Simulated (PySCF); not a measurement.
# C₂H₁₀OPSi₃ radical: open-shell or spin-flip excitations

Programs: PySCF 2.14.0, with routines of our own; each step states its level. All values are computed. Atoms count from 0.

## 1. The starting structure

17 atoms, charge 0, multiplicity 2; geometry from: GFN2-xTB.

## 2. Open-shell or spin-flip excitations: unrestricted TDDFT CAM-B3LYP/def2-SVP

The job: settings as JSON, then the geometry in Å.

```
{"job": {"kind": "uabs", "xc": "CAM-B3LYP", "basis": "def2-SVP", "nstates": 10, "tda": false}, "charge": 0, "multiplicity": 2}
C     -1.711915    -1.448295    -1.384453
C     -0.930403    -0.409963    -1.629335
Si     0.264716     0.325958    -0.357570
Si     2.011201    -1.225730    -0.025645
P      0.969145     2.208439    -1.291587
Si    -0.914447     0.763523     1.632739
O     -0.338145     2.133468     2.290826
H     -1.720551    -1.931307    -0.419016
H     -2.377890    -1.870260    -2.122242
H     -0.956987     0.040320    -2.614035
H      1.973317    -2.282655    -1.036844
H      3.339768    -0.612955    -0.074576
H      1.876327    -1.858847     1.289630
H      1.807850     2.518817    -0.227405
H     -0.610026    -0.178092     2.704369
H     -2.362578     0.874019     1.429289
H     -0.326378     2.965592     1.825945
```

With the program's defaults for keys left out, this is: unrestricted TDDFT CAM-B3LYP/def2-SVP, vertical, gas phase, core orbitals frozen in the response.

Run with:

```
OMP_NUM_THREADS=1 python excited_run.py task.json out
```

This one command runs all jobs of the session in turn.

**Question.** How long does this job take on 1 thread of Arm Neoverse V1, shared host, and how much memory does it need?

About 88 s, with a peak of 0.72 GiB.
